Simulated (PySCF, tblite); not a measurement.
# C6H12BFSe: geometry, infrared bands and NMR shifts

Aim: predict the infrared bands and NMR shifts of C6H12BFSe (`CC(C)[C@@H]1C[Se][C@H]1BF`).

The runs use tblite 0.8.0 and PySCF 2.14.0, with density-fitted response routines of our own; the level of theory stands in each step. All values are computed, except where a source is named. Atoms count from 0, in the outputs and in this text.

**1. The starting structure**

21 atoms, charge 0, multiplicity 1; geometry from: force field or distance geometry start.

Bonds of the start (Å): C0–C1 1.53, C1–C2 1.55, C1–C3 1.56, C3–C4 1.52, C4–Se5 1.94, Se5–C6 1.94, C6–B7 1.60, B7–F8 1.45, C6–C3 1.54, C0–H9 1.11, C0–H10 1.12, C0–H11 1.11, C1–H12 1.09, C2–H13 1.12, C2–H14 1.11, C2–H15 1.09, C3–H16 1.13, C4–H17 1.12, C4–H18 1.11, C6–H19 1.10, B7–H20 1.18.

**2. Geometry optimisation with GFN2-xTB**

Job settings and geometry (Å):

```
{"job": {"kind": "relax", "xc": "GFN2-xTB", "basis": "xTB"}, "charge": 0, "multiplicity": 1}
C     -2.224200     0.406400     0.079300
C     -0.929700    -0.229000    -0.417800
C     -0.917000    -1.728900    -0.034900
C      0.305700     0.491900     0.196000
C      0.464200     1.938500    -0.238300
Se     2.263800     1.748900    -0.950200
C      1.654300     0.006200    -0.364100
B      2.641600    -0.605400     0.741500
F      3.208200    -1.927400     0.546400
H     -2.299000     1.470300    -0.229800
H     -3.109800    -0.121900    -0.357700
H     -2.306500     0.357700     1.190000
H     -0.893900    -0.148600    -1.507400
H     -1.816700    -2.227100    -0.468400
H     -0.940400    -1.845900     1.067500
H     -0.033000    -2.234900    -0.435200
H      0.271600     0.441600     1.321200
H     -0.226400     2.230900    -1.063800
H      0.434800     2.652700     0.614400
H      1.557200    -0.667300    -1.232900
H      2.886300     0.008100     1.720000
```

Launch:

```
> OMP_NUM_THREADS=1 python probes_run.py task.json out
```

The driver reads the jobs from task.json and runs them one after another.

**Question.** This job is followed by: GFN2-xTB harmonic vibrations, gas phase; GIAO PBE0/pcSseg-1 NMR shielding, non-relativistic, gas phase. Predict these results of the whole session: strongest single infrared mode (GFN2-xTB); zero-point energy (GFN2-xTB); ¹³C shifts against TMS (PBE0/pcSseg-1); ¹H shifts against TMS (PBE0/pcSseg-1, means over atoms taken as alike); ⁷⁷Se shifts against Me2Se (PBE0/pcSseg-1); ¹¹B shifts against BF3·OEt2 (PBE0/pcSseg-1); ¹⁹F shifts against CFCl3 (PBE0/pcSseg-1); surface potential, least and greatest.

As calculated:

```
                                                              quantity                                               value
                             strongest single infrared mode (GFN2-xTB)                               1265 cm⁻¹, 209 km/mol
                                          zero-point energy (GFN2-xTB)                                      106.4 kcal/mol
                                ¹³C shifts against TMS (PBE0/pcSseg-1)              47.2, 41.4, 41.1, 33.1, 19.2, 19.0 ppm
¹H shifts against TMS (PBE0/pcSseg-1, means over atoms taken as alike)  5.23, 3.75, 3.47, 2.93, 2.66, 1.35, 0.76, 0.66 ppm
                             ⁷⁷Se shifts against Me2Se (PBE0/pcSseg-1)                                             177 ppm
                           ¹¹B shifts against BF3·OEt2 (PBE0/pcSseg-1)                                            45.9 ppm
                              ¹⁹F shifts against CFCl3 (PBE0/pcSseg-1)                                           -34.1 ppm
                                 surface potential, least and greatest                                  -0.91 V and 1.06 V
```

The optimisation took 112 steps and gained 0.610 eV; among the close pairs (by a distance rule), B7–F8 changed most, from 1.451 to 1.317 Å. All 57 modes are real, so the xTB geometry is a minimum. The strongest single mode, at 1265 cm⁻¹, is carried by B7, H16, F8. Unscaled tight-binding wavenumbers are off by several per cent, some by more. Its intensities can rank the bands wrongly. At PBE0/pcSseg-1: Shielding is most anisotropic at Se5 (span 1749 ppm, paramagnetic term -1419 ppm). By nearest atom (PBE0/pcSseg-1), the HOMO sits on Se5 81 % and the LUMO on Se5 37 %; B7 25 %. Spin-orbit coupling is left out, which matters for shieldings and couplings at and beside the heavy atoms.

Wall times with 21 atoms in the input: PBE0/pcSseg-1 NMR shielding in PySCF, 2.2 min, on one thread of Arm Neoverse N1. Each time covers all that its run computed. The hosts were shared, so the times are rough.
